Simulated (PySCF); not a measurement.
# C₃H₉GaO: NMR shifts at several levels of theory, part 2 of 2

PySCF 2.14.0. Atoms count from 0. The steps go on from the part before.

**8. Nuclear shieldings: CAM-B3LYP/pcSseg-1**

The job: settings as JSON, then the geometry in Å.

```
{"job": {"kind": "nmr", "xc": "CAM-B3LYP", "basis": "pcSseg-1", "pop": false}, "charge": 0, "multiplicity": 1}
C     -1.727828     0.852276    -0.222682
C     -1.023300    -0.439075     0.157778
C      0.178333    -0.753924    -0.720412
O      1.124410     0.278082    -0.695345
Ga     2.658729     0.255748     0.216692
H     -2.137012     0.794844    -1.244391
H     -1.025626     1.698211    -0.196115
H     -2.562056     1.074243     0.459855
H     -0.682534    -0.387315     1.208058
H     -1.723901    -1.290574     0.103628
H      0.615936    -1.722294    -0.402423
H     -0.159911    -0.886790    -1.766169
H      2.986382    -1.074990     0.976376
H      3.466555     1.582609     0.110888
```

Level: GIAO CAM-B3LYP/pcSseg-1 NMR shielding, non-relativistic, gas phase.

Log:

```text
coarse grid: 50384 points
cycle   1  E = -2119.4540897186  dE = -1.688e-01  |g| = 1.206e+00  |ddm| = 3.186e+00
cycle   2  E = -2119.1607679255  dE =  2.933e-01  |g| = 1.749e+00  |ddm| = 1.630e+00
cycle   3  E = -2119.6149380311  dE = -4.542e-01  |g| = 2.616e-01  |ddm| = 1.203e+00
cycle   4  E = -2119.6260499706  dE = -1.111e-02  |g| = 7.928e-02  |ddm| = 1.850e-01
cycle   5  E = -2119.6267134063  dE = -6.634e-04  |g| = 1.073e-02  |ddm| = 4.644e-02
cycle   6  E = -2119.6267314594  dE = -1.805e-05  |g| = 4.155e-03  |ddm| = 9.739e-03
cycle   7  E = -2119.6267357882  dE = -4.329e-06  |g| = 5.368e-04  |ddm| = 3.470e-03
final grid: 106472 points
cycle   8  E = -2119.6266558020  dE = -1.636e-07  |g| = 3.873e-04  |ddm| = 1.192e-03
cycle   9  E = -2119.6266558200  dE = -1.801e-08  |g| = 3.777e-04  |ddm| = 5.256e-04
cycle  10  E = -2119.6266558465  dE = -2.652e-08  |g| = 4.031e-05  |ddm| = 2.156e-04
cycle  11  E = -2119.6266558474  dE = -8.768e-10  |g| = 3.789e-05  |ddm| = 7.187e-05
cycle  12  E = -2119.6266558478  dE = -3.693e-10  |g| = 7.457e-06  |ddm| = 4.835e-05
converged SCF energy = -2119.6266558478

GIAO shielding tensors (ppm)
atom      isotropic    diamagn.    paramagn.     s11        s22        s33       span
  0 C      170.794     245.108     -74.314    155.923    172.893    183.565     27.642
  1 C      147.877     246.969     -99.092    133.593    145.007    165.031     31.438
  2 C      109.596     241.843    -132.247     83.811     96.056    148.922     65.111
  3 O      171.194     401.568    -230.374    -51.610    210.598    354.595    406.206
  4 Ga    1303.267    2639.619   -1336.352   1182.135   1264.079   1463.587    281.452
  5 H       30.568      28.919       1.650     26.784     27.953     36.968     10.184
  6 H       29.601      30.037      -0.436     24.474     30.107     34.223      9.749
  7 H       30.358      28.352       2.006     25.991     27.778     37.305     11.314
  8 H       30.165      31.925      -1.760     26.260     29.646     34.589      8.329
  9 H       29.968      30.208      -0.240     25.438     28.650     35.816     10.378
 10 H       27.090      30.423      -3.334     22.205     28.167     30.897      8.692
 11 H       27.343      29.422      -2.079     22.792     26.779     32.457      9.665
 12 H       25.896      28.131      -2.236     20.363     21.310     36.014     15.650
 13 H       26.056      27.867      -1.810     20.410     20.744     37.016     16.606
```

It took 20 s on 1 thread of Arm Neoverse V1, shared host; peak memory 0.91 GiB.

In short: δ C2 72.8, C1 34.6, C0 11.7, O3 167.4, H12 5.35, H10 4.11 ppm (means over like atoms).

**9. NMR shieldings: wB97X-D/pcSseg-1**

The job, as its differences from that of step 8:

```diff
@@ -1,2 +1,2 @@
-{"job": {"kind": "nmr", "xc": "CAM-B3LYP", "basis": "pcSseg-1", "pop": false}, "charge": 0, "multiplicity": 1}
+{"job": {"kind": "nmr", "xc": "wB97X-D", "basis": "pcSseg-1", "pop": false}, "charge": 0, "multiplicity": 1}
 C     -1.727828     0.852276    -0.222682
```

Method: GIAO wB97X-D/pcSseg-1 NMR shielding, non-relativistic, gas phase.

Log:

```text
coarse grid: 50384 points
cycle   1  E = -2119.4349130904  dE = -1.635e-01  |g| = 1.155e+00  |ddm| = 3.168e+00
cycle   2  E = -2119.2603019789  dE =  1.746e-01  |g| = 1.525e+00  |ddm| = 1.433e+00
cycle   3  E = -2119.5944701130  dE = -3.342e-01  |g| = 1.734e-01  |ddm| = 9.542e-01
cycle   4  E = -2119.5992769298  dE = -4.807e-03  |g| = 7.044e-02  |ddm| = 1.294e-01
cycle   5  E = -2119.5998530948  dE = -5.762e-04  |g| = 8.123e-03  |ddm| = 4.117e-02
cycle   6  E = -2119.5998661710  dE = -1.308e-05  |g| = 3.333e-03  |ddm| = 9.485e-03
cycle   7  E = -2119.5998691830  dE = -3.012e-06  |g| = 4.584e-04  |ddm| = 3.493e-03
final grid: 106472 points
cycle   8  E = -2119.5997180325  dE = -1.963e-06  |g| = 6.837e-04  |ddm| = 2.819e-03
cycle   9  E = -2119.5997180924  dE = -5.988e-08  |g| = 5.590e-04  |ddm| = 7.773e-04
cycle  10  E = -2119.5997181354  dE = -4.302e-08  |g| = 1.186e-04  |ddm| = 3.150e-04
cycle  11  E = -2119.5997181385  dE = -3.140e-09  |g| = 6.346e-05  |ddm| = 1.257e-04
cycle  12  E = -2119.5997181396  dE = -1.050e-09  |g| = 1.370e-05  |ddm| = 6.527e-05
cycle  13  E = -2119.5997181397  dE = -1.569e-10  |g| = 8.100e-06  |ddm| = 3.196e-05
converged SCF energy = -2119.5997181397

GIAO shielding tensors (ppm)
atom      isotropic    diamagn.    paramagn.     s11        s22        s33       span
  0 C      172.563     246.198     -73.636    158.493    174.611    184.584     26.092
  1 C      151.011     247.990     -96.980    137.445    148.062    167.525     30.080
  2 C      113.004     242.480    -129.475     87.320     99.926    151.767     64.447
  3 O      176.802     401.607    -224.805    -40.521    217.979    352.947    393.468
  4 Ga    1313.088    2639.797   -1326.709   1195.098   1271.684   1472.482    277.385
  5 H       30.629      29.042       1.587     26.789     27.992     37.106     10.317
  6 H       29.691      30.142      -0.452     24.535     30.153     34.385      9.850
  7 H       30.428      28.477       1.951     26.021     27.781     37.481     11.460
  8 H       30.245      32.050      -1.806     26.319     29.672     34.743      8.424
  9 H       30.055      30.412      -0.357     25.485     28.644     36.037     10.552
 10 H       27.165      30.548      -3.383     22.231     28.209     31.055      8.824
 11 H       27.442      29.533      -2.090     22.864     26.869     32.594      9.730
 12 H       25.948      28.165      -2.217     20.413     21.346     36.084     15.672
 13 H       26.125      27.917      -1.792     20.478     20.814     37.082     16.604
```

Wall time 19 s (1 thread of Arm Neoverse V1, shared host); peak memory 0.89 GiB.

This run: δ C2 71.5, C1 33.5, C0 12.0, O3 156.4, H12 5.34, H10 4.08 ppm (means over like atoms).

**10. Shielding tensors: LC-wPBE/pcSseg-1**

The job, as its differences from that of step 9:

```diff
@@ -1,2 +1,2 @@
-{"job": {"kind": "nmr", "xc": "wB97X-D", "basis": "pcSseg-1", "pop": false}, "charge": 0, "multiplicity": 1}
+{"job": {"kind": "nmr", "xc": "LC-wPBE", "basis": "pcSseg-1", "pop": false}, "charge": 0, "multiplicity": 1}
 C     -1.727828     0.852276    -0.222682
```

Level: GIAO LC-wPBE/pcSseg-1 NMR shielding, non-relativistic, gas phase.

Log:

```text
coarse grid: 50384 points
cycle   1  E = -2119.0675481955  dE = -1.115e-01  |g| = 1.228e+00  |ddm| = 3.146e+00
cycle   2  E = -2118.9759026325  dE =  9.165e-02  |g| = 1.445e+00  |ddm| = 1.280e+00
cycle   3  E = -2119.2373350251  dE = -2.614e-01  |g| = 1.293e-01  |ddm| = 7.969e-01
cycle   4  E = -2119.2400054808  dE = -2.670e-03  |g| = 6.441e-02  |ddm| = 1.005e-01
cycle   5  E = -2119.2405478670  dE = -5.424e-04  |g| = 8.572e-03  |ddm| = 4.160e-02
cycle   6  E = -2119.2405665379  dE = -1.867e-05  |g| = 3.180e-03  |ddm| = 1.197e-02
cycle   7  E = -2119.2405691794  dE = -2.641e-06  |g| = 4.665e-04  |ddm| = 3.442e-03
final grid: 106472 points
cycle   8  E = -2119.2405423178  dE = -1.292e-07  |g| = 4.933e-04  |ddm| = 1.406e-03
cycle   9  E = -2119.2405424287  dE = -1.109e-07  |g| = 4.455e-04  |ddm| = 6.478e-04
cycle  10  E = -2119.2405423975  dE =  3.121e-08  |g| = 8.436e-05  |ddm| = 3.093e-04
cycle  11  E = -2119.2405423991  dE = -1.615e-09  |g| = 2.888e-05  |ddm| = 6.853e-05
cycle  12  E = -2119.2405423997  dE = -5.330e-10  |g| = 4.568e-06  |ddm| = 7.099e-05
converged SCF energy = -2119.2405423997

GIAO shielding tensors (ppm)
atom      isotropic    diamagn.    paramagn.     s11        s22        s33       span
  0 C      177.448     246.006     -68.557    164.103    179.495    188.747     24.643
  1 C      157.376     247.610     -90.233    144.080    154.390    173.659     29.579
  2 C      119.097     242.301    -123.204     93.408    105.463    158.421     65.013
  3 O      208.916     400.912    -191.996     14.273    244.984    367.490    353.216
  4 Ga    1308.001    2639.414   -1331.412   1187.583   1256.736   1479.685    292.102
  5 H       30.563      28.954       1.609     26.530     27.872     37.287     10.758
  6 H       29.661      29.907      -0.246     24.326     30.062     34.595     10.268
  7 H       30.403      28.455       1.947     25.824     27.630     37.753     11.929
  8 H       30.204      31.936      -1.732     26.117     29.546     34.949      8.832
  9 H       30.080      30.446      -0.367     25.295     28.531     36.413     11.119
 10 H       27.248      30.642      -3.394     22.188     28.233     31.324      9.136
 11 H       27.476      29.532      -2.056     22.801     26.835     32.793      9.993
 12 H       26.086      28.133      -2.047     20.586     21.435     36.238     15.652
 13 H       26.235      27.805      -1.570     20.546     20.892     37.268     16.721
```

It took 27 s on 1 thread of Arm Neoverse V1, shared host; peak memory 0.9 GiB.

This run: δ C2 69.5, C1 31.2, C0 11.1, O3 129.8, H12 5.17, H10 3.96 ppm (means over like atoms).

**11. Shielding tensors: PBE0/6-31G**

The job, as its differences from that of step 10:

```diff
@@ -1,2 +1,2 @@
-{"job": {"kind": "nmr", "xc": "LC-wPBE", "basis": "pcSseg-1", "pop": false}, "charge": 0, "multiplicity": 1}
+{"job": {"kind": "nmr", "xc": "PBE0", "basis": "6-31G", "pop": true}, "charge": 0, "multiplicity": 1}
 C     -1.727828     0.852276    -0.222682
```

With the program's defaults for keys left out, this is: GIAO PBE0/6-31G NMR shielding, non-relativistic, gas phase.

Log:

```text
coarse grid: 50384 points
cycle   1  E = -2118.8143792596  dE = -1.582e-01  |g| = 7.355e-01  |ddm| = 3.214e+00
cycle   2  E = -2118.1521807791  dE =  6.622e-01  |g| = 1.829e+00  |ddm| = 2.359e+00
cycle   3  E = -2118.9295479722  dE = -7.774e-01  |g| = 1.457e-01  |ddm| = 1.860e+00
cycle   4  E = -2118.9339268942  dE = -4.379e-03  |g| = 7.683e-02  |ddm| = 2.285e-01
cycle   5  E = -2118.9354408390  dE = -1.514e-03  |g| = 5.733e-03  |ddm| = 7.323e-02
cycle   6  E = -2118.9354517781  dE = -1.094e-05  |g| = 1.919e-03  |ddm| = 1.044e-02
cycle   7  E = -2118.9354526724  dE = -8.943e-07  |g| = 4.679e-04  |ddm| = 2.257e-03
final grid: 106472 points
cycle   8  E = -2118.9354355221  dE = -2.622e-08  |g| = 5.299e-04  |ddm| = 1.332e-03
cycle   9  E = -2118.9354355007  dE =  2.139e-08  |g| = 6.057e-04  |ddm| = 1.107e-03
cycle  10  E = -2118.9354355952  dE = -9.446e-08  |g| = 1.069e-05  |ddm| = 5.891e-04
cycle  11  E = -2118.9354355952  dE = -2.092e-11  |g| = 7.381e-06  |ddm| = 1.743e-05
converged SCF energy = -2118.9354355952

GIAO shielding tensors (ppm)
atom      isotropic    diamagn.    paramagn.     s11        s22        s33       span
  0 C      187.079     244.777     -57.699    173.646    189.015    198.574     24.929
  1 C      166.439     243.072     -76.633    152.609    163.022    183.685     31.076
  2 C      130.566     238.755    -108.190    103.913    119.760    168.023     64.110
  3 O      157.890     390.733    -232.843    -81.743    201.291    354.122    435.865
  4 Ga    1698.173    2634.287    -936.114   1622.747   1667.222   1804.548    181.800
  5 H       31.692      29.313       2.379     27.773     29.207     38.096     10.323
  6 H       30.702      28.511       2.191     25.154     31.215     35.736     10.582
  7 H       31.704      29.176       2.528     27.260     29.184     38.669     11.409
  8 H       31.257      29.904       1.353     27.248     30.735     35.787      8.539
  9 H       31.029      30.319       0.710     26.407     29.591     37.089     10.682
 10 H       28.323      29.724      -1.401     23.191     29.303     32.476      9.285
 11 H       28.237      29.115      -0.878     23.889     27.504     33.317      9.428
 12 H       26.230      28.589      -2.359     20.207     22.225     36.257     16.050
 13 H       26.380      28.531      -2.150     20.637     21.311     37.193     16.556
```

Run time: 7.8 s. Hardware: 1 thread of Arm Neoverse V1, shared host; peak memory 0.49 GiB.

Key values: δ C2 69.0, C1 33.1, C0 12.5, O3 160.6, H12 6.31, H10 4.33 ppm (means over like atoms).

**12. Run by run: NMR shifts**

Shifts (ppm) of some atoms, chosen among heavy atoms and hydrogens apart, means over like atoms, with basis size and wall time:

```csv
run,C2,C1,C0,H12,H10,O3,Ga4,functions,time
PBE0/pcSseg-1,72.5,34.2,11.8,5.37,4.15,166.5,384,154,14 s
mPW1PW91/pcSseg-1,72.3,34.0,12.0,5.35,4.13,163.2,381,154,14 s
WP04/pcSseg-1,72.7,34.8,14.1,4.64,3.88,141.5,299,154,14 s
B97-2/pcSseg-1,71.8,34.2,12.4,5.29,4.13,161.0,368,154,13 s
BHandHLYP/pcSseg-1,70.2,33.7,12.2,5.08,3.93,140.2,355,154,14 s
CAM-B3LYP/pcSseg-1,72.8,34.6,11.7,5.35,4.11,167.4,403,154,20 s
wB97X-D/pcSseg-1,71.5,33.5,12.0,5.34,4.08,156.4,401,154,19 s
LC-wPBE/pcSseg-1,69.5,31.2,11.1,5.17,3.96,129.8,398,154,27 s
PBE0/6-31G,69.0,33.1,12.5,6.31,4.33,160.6,344,81,7.8 s
```

**13. Summary of results**

The summary covers parts 1 to 2.

| quantity | value |
| --- | --- |
| point group | C1 |
| rotational constants (main isotopes) | 9.13, 1.27, 1.22 GHz |
| 13C shifts against TMS (PBE0/pcSseg-1) | 72.5, 34.2, 11.8 ppm |
| 1H shifts against TMS (PBE0/pcSseg-1, means over atoms taken as alike) | 5.37, 4.15, 1.28, 1.12 ppm |
| 17O shifts against H2O (PBE0/pcSseg-1) | 166.5 ppm |
| 71Ga shifts against GaH4- (PBE0/pcSseg-1) | 384 ppm |
| range of the shift of Ga4 | 299 to 403 ppm |

What this shows: Single values in the summary come from the first run of each kind that ended normally (PBE0/pcSseg-1), which need not be the best level. The optimisation took 23 steps and gained 0.469 eV; among the close pairs (by a distance rule), O3–Ga4 changed most, from 1.678 to 1.785 Å. C2 (sp3 CH2 bonded to O) lies farthest downfield among carbon, at 72.5 ppm; pulled downfield by the heteroatom. At PBE0/pcSseg-1: The widest tensor belongs to O3: span 404 ppm, with a paramagnetic part of -233 ppm. In ppm, Ga4 moves most: its shift spreads over 103 ppm, from 299 (WP04/pcSseg-1) to 403 (CAM-B3LYP/pcSseg-1). Part of that comes from the computed reference. Spin-orbit coupling is left out, which matters for shieldings and couplings at and beside the heavy atoms.
